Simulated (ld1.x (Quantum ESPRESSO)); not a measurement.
**Pseudopotential generation for Tm: ultrasoft, PBEsol**

Do these settings give a usable potential? It is generated, then checked for transferability, scattering, ghosts and hardness.

Method: ld1.x (Quantum ESPRESSO) 7.5, PBEsol, scalar-relativistic.

**1. The design**

Typed settings, in words:

- element: thulium (Tm, Z = 69)
- type: ultrasoft
- frozen core: [Kr] 4d10
- valence charge: 23
- reference configuration: 4f13 5s2 5p6 5d0 6s2 6p0
- partial waves: 5s (bound): rcut 1.60, rcutus 1.95 bohr; 6s (bound): rcut 1.60, rcutus 1.95 bohr; 5p (bound): rcut 1.95, rcutus 2.05 bohr; 6p (bound, empty): rcut 1.95, rcutus 2.05 bohr; 5d (bound, empty): rcut 2.80, rcutus 3.55 bohr; 5d channel at 2.4 Ry: rcut 2.80, rcutus 3.55 bohr; 4f (bound): rcut 1.00, rcutus 1.25 bohr; 4f channel at 4.2 Ry: rcut 1.00, rcutus 1.25 bohr
- local potential: all-electron potential smoothed inside 1.10 bohr (lloc = -1)
- core correction: Bessel-smoothed model core inside 0.75 bohr
- augmentation charge: PSQ, inside the norm-conserving radii

The nodes and maxima of the atom's own shells, from an earlier all-electron run, set the scale for the radii.

All-electron outer shells of the reference configuration (PBEsol, scalar-relativistic, ld1.x):

```json
{"shell": "4p", "level (eV)": "-325.97", "outermost node (bohr)": "0.26", "outermost maximum (bohr)": "0.49"}
{"shell": "4d", "level (eV)": "-171.48", "outermost node (bohr)": "0.24", "outermost maximum (bohr)": "0.50"}
{"shell": "5s", "level (eV)": "-53.42", "outermost node (bohr)": "0.59", "outermost maximum (bohr)": "1.10"}
{"shell": "5p", "level (eV)": "-26.94", "outermost node (bohr)": "0.64", "outermost maximum (bohr)": "1.26"}
{"shell": "6s", "level (eV)": "-3.89", "outermost node (bohr)": "1.49", "outermost maximum (bohr)": "3.33"}
{"shell": "4f", "level (eV)": "-3.14", "outermost node (bohr)": "–", "outermost maximum (bohr)": "0.50"}
{"shell": "6p", "level (eV)": "-1.10", "outermost node (bohr)": "1.84", "outermost maximum (bohr)": "4.67"}
{"shell": "5d", "level (eV)": "-0.80", "outermost node (bohr)": "0.72", "outermost maximum (bohr)": "2.10"}
```

**2. Generating the potential**

Contents of Tm.in:

```
 &input
   title='Tm', zed=69., rel=1, dft='PBESOL', iswitch=3,
   config='[Xe] 4f13 5d0 6s2 6p0',
   nld=4, rlderiv=3.85, eminld=-6.0, emaxld=5.0, deld=0.02
 /
 &inputp
   pseudotype=3, tm=.true., lloc=-1, rcloc=1.10,
   nlcc=.true., new_core_ps=.true., rcore=0.75,
   which_augfun='PSQ', rmatch_augfun_nc=.true.,
   file_pseudopw='Tm.UPF', file_wfcaegen='ae.wfc', file_wfcncgen='nc.wfc', file_beta='beta', file_chi='chi', file_wfcusgen='us.wfc'
 /
8
5S  1  0   2.00   0.00  1.60  1.95  0.0
6S  2  0   2.00   0.00  1.60  1.95  0.0
5P  2  1   6.00   0.00  1.95  2.05  0.0
6P  3  1   0.00   0.00  1.95  2.05  0.0
5D  3  2   0.00   0.00  2.80  3.55  0.0
5D  3  2   0.00   2.40  2.80  3.55  0.0
4F  4  3  13.00   0.00  1.00  1.25  0.0
4F  4  3   0.00   4.20  1.00  1.25  0.0
 &test
   configts(1)='4f13 5s2 5p6 5d0 6s2 6p0'
 /
```

Command:

```
$ ld1.x < Tm.in > Tm.out
```

Output in Tm.out (without the banner and most projector matrices):

```text
     Program LD1 v.7.5
     --------------------------- All-electron run ----------------------------

     Tm
     scalar relativistic calculation

     atomic number is 69.00
     dft =PBESOL   lsd =0 sic =0 latt =0  beta=0.20 tr2=1.0E-14
     Exchange-correlation= PBESOL
                           (   1   4  10   8   0   0   0)
     mesh =1269 r(mesh) = 101.07810 a.u. xmin = -7.00 dx = 0.01250
     1 Ry =  13.60569312 eV, c = 137.03599908

     n l     nl                  e(Ry)          e(Ha)          e(eV)
     1 0     1S 1( 2.00)     -4356.1639     -2178.0819    -59268.6290
     2 0     2S 1( 2.00)      -734.9716      -367.4858     -9999.7985
     2 1     2P 1( 6.00)      -648.9680      -324.4840     -8829.6601
     3 0     3S 1( 2.00)      -165.1639       -82.5819     -2247.1691
     3 1     3P 1( 6.00)      -139.1267       -69.5634     -1892.9157
     4 0     4S 1( 2.00)       -32.5141       -16.2571      -442.3770
     4 1     4P 1( 6.00)       -23.9586       -11.9793      -325.9733
     3 2     3D 1(10.00)      -106.9820       -53.4910     -1455.5644
     5 0     5S 1( 2.00)        -3.9264        -1.9632       -53.4213
     5 1     5P 1( 6.00)        -1.9798        -0.9899       -26.9362
     4 2     4D 1(10.00)       -12.6034        -6.3017      -171.4787
     4 3     4F 1(13.00)        -0.2306        -0.1153        -3.1375
     5 2     5D 1( 0.00)        -0.0590        -0.0295        -0.8029
     6 0     6S 1( 2.00)        -0.2860        -0.1430        -3.8919
     6 1     6P 1( 0.00)        -0.0808        -0.0404        -1.0987

     final scf error:  2.9E-15 reached in  34 iterations

     Etot =  -27126.386792 Ry,  -13563.193396 Ha, -369073.294223 eV

     Ekin =   29486.387552 Ry,   14743.193776 Ha,  401182.740336 eV
     Encl =  -66686.233853 Ry,  -33343.116926 Ha, -907312.433327 eV
     Eh   =   10635.161712 Ry,    5317.580856 Ha,  144698.746560 eV
     Exc  =    -561.702202 Ry,    -280.851101 Ha,   -7642.347793 eV

     normalization and overlap integrals

     s(1S/1S) =  1.000000  <r> =   0.0200  <r2> =    0.0005  r(max) =   0.0126
     s(2S/2S) =  1.000000  <r> =   0.0849  <r2> =    0.0085  r(max) =   0.0718
     s(2P/2P) =  1.000000  <r> =   0.0754  <r2> =    0.0069  r(max) =   0.0588
     s(3S/3S) =  1.000000  <r> =   0.2210  <r2> =    0.0558  r(max) =   0.2026
     s(3P/3P) =  1.000000  <r> =   0.2204  <r2> =    0.0563  r(max) =   0.2001
     s(4S/4S) =  1.000000  <r> =   0.4979  <r2> =    0.2800  r(max) =   0.4623
     s(4P/4P) =  1.000000  <r> =   0.5286  <r2> =    0.3180  r(max) =   0.4860
     s(3D/3D) =  1.000000  <r> =   0.1999  <r2> =    0.0469  r(max) =   0.1638
     s(5S/5S) =  1.000000  <r> =   1.2301  <r2> =    1.7066  r(max) =   1.0952
     s(5P/5P) =  1.000000  <r> =   1.4734  <r2> =    2.4817  r(max) =   1.2566
     s(4D/4D) =  1.000000  <r> =   0.5718  <r2> =    0.3798  r(max) =   0.4983
     s(4F/4F) =  1.000001  <r> =   0.8111  <r2> =    0.9287  r(max) =   0.4983
     s(5D/5D) =  1.000000  <r> =   3.7196  <r2> =   18.3534  r(max) =   2.0978
     s(6S/6S) =  1.000000  <r> =   3.9540  <r2> =   17.8552  r(max) =   3.3314
     s(6P/6P) =  1.000000  <r> =   5.8078  <r2> =   39.2421  r(max) =   4.6688

     ------------------------ End of All-electron run ------------------------

     --------------------- Generating US pseudopotential ---------------------

      Generating local potential from pseudized AE potential:
      Matching radius rcloc =   1.1000

      Local pseudo, rcloc= 1.095 Estimated cut-off energy=    20.77 Ry

      Computing core charge for nlcc:

       r > 0.75 : true rho core
      Core charge pseudized with two Bessel functions
      Integrated core pseudo-charge :  25.96
      Wfc-us  5S rcutus= 1.946  Estimated cut-off energy=    14.45 Ry
      Wfc-us  6S rcutus= 1.946  Estimated cut-off energy=    28.94 Ry
      Wfc-us  5P rcutus= 2.046  Estimated cut-off energy=    19.86 Ry
      Wfc-us  6P rcutus= 2.046  Estimated cut-off energy=    34.05 Ry
      Wfc-us  5D rcutus= 3.546  Estimated cut-off energy=     9.00 Ry
      Wfc-us  5D rcutus= 3.546  Estimated cut-off energy=    10.20 Ry
      Wfc-us  4F rcutus= 1.241  Estimated cut-off energy=   103.12 Ry
      Wfc-us  4F rcutus= 1.241  Estimated cut-off energy=    88.44 Ry

     Q pseudized with Bessel functions
     Expected ecutrho=     593.5576 due to l1=  2   l2=  3

     ------------------- End of pseudopotential generation -------------------

     [... the all-electron block is printed once more ...]


     Computing logarithmic derivative in   3.84650
     Computing logarithmic derivative in   3.84650
     Computing the partial wave expansion
     R is outside the sphere for l=    0 j= 0.00
     R is outside the sphere for l=    0 j= 0.00
     R is outside the sphere for l=    1 j= 0.00
     R is outside the sphere for l=    1 j= 0.00
     R is outside the sphere for l=    2 j= 0.00
     R is outside the sphere for l=    2 j= 0.00
     R is outside the sphere for l=    3 j= 0.00
     R is outside the sphere for l=    3 j= 0.00

     ---------------------- Testing the pseudopotential ----------------------

     Tm
     scalar relativistic calculation

     atomic number is 69.00   valence charge is 23.00
     dft =PBESOL   lsd =0 sic =0 latt =0  beta=0.20 tr2=1.0E-14
     mesh =1269 r(mesh) = 101.07810 xmin = -7.00 dx = 0.01250

     n l     nl             e AE (Ry)        e PS (Ry)    De AE-PS (Ry)
     4 3     4F   1(13.00)       -0.23060       -0.23057       -0.00004
     1 0     5S   1( 2.00)       -3.92639       -3.92637       -0.00003
     2 1     5P   1( 6.00)       -1.97978       -1.97975       -0.00002
     3 2     5D   1( 0.00)       -0.05901       -0.05900       -0.00001
     2 0     6S   1( 2.00)       -0.28605       -0.28604       -0.00001
     3 1     6P   1( 0.00)       -0.08075       -0.08075       -0.00000

     eps = 8.1E-15  iter = 15

     Etot =  -27126.386792 Ry,  -13563.193396 Ha, -369073.294223 eV
     Etotps =  -544.677084 Ry,    -272.338542 Ha,   -7410.709259 eV

     Ekin =     115.935382 Ry,      57.967691 Ha,    1577.381228 eV
     Encl =   -1144.095093 Ry,    -572.047546 Ha,  -15566.206733 eV
     Ehrt =     423.679216 Ry,     211.839608 Ha,    5764.449397 eV
     Ecxc =    -166.870059 Ry,     -83.435030 Ha,   -2270.382819 eV
     (Ecc =    -104.294930 Ry,     -52.147465 Ha,   -1419.004806 eV)
     Epseu=     226.673470 Ry,     113.336735 Ha,    3084.049667 eV

     ---------------------- End of pseudopotential test ----------------------
```

Wall time 3.2 s (1 thread of Intel Xeon 6975P-C, shared host). This counts the later configuration tests of the new file too.

Partial waves on a coarse radial grid (AE all-electron, PS pseudo):

```csv
r (bohr),4f AE,4f PS,5d AE,5d PS
0.178,0.4120,0.0074,0.0856,0.0007
0.355,1.0142,0.0940,-0.1611,0.0053
0.533,1.1274,0.3283,-0.1556,0.0172
0.710,1.0053,0.6062,-0.0066,0.0388
0.888,0.8361,0.7384,0.1538,0.0711
1.065,0.6823,0.6778,0.2816,0.1134
1.243,0.5544,0.5544,0.3738,0.1642
1.420,0.4526,0.4526,0.4350,0.2199
1.598,0.3712,0.3712,0.4735,0.2773
1.775,0.3070,0.3070,0.4953,0.3320
1.953,0.2554,0.2554,0.5055,0.3808
2.130,0.2143,0.2143,0.5078,0.4204
2.308,0.1808,0.1808,0.5048,0.4497
2.485,0.1538,0.1538,0.4985,0.4678
2.662,0.1317,0.1317,0.4902,0.4759
2.840,0.1135,0.1135,0.4806,0.4756
3.018,0.0983,0.0983,0.4703,0.4693
3.195,0.0857,0.0857,0.4594,0.4595
3.373,0.0750,0.0750,0.4481,0.4481
3.550,0.0660,0.0660,0.4364,0.4364
3.728,0.0582,0.0582,0.4243,0.4243
3.905,0.0515,0.0515,0.4120,0.4120
4.083,0.0457,0.0457,0.3993,0.3993
4.260,0.0406,0.0406,0.3866,0.3866
4.438,0.0361,0.0361,0.3735,0.3735
4.615,0.0322,0.0322,0.3605,0.3605
```

[end of part 1 of 2]
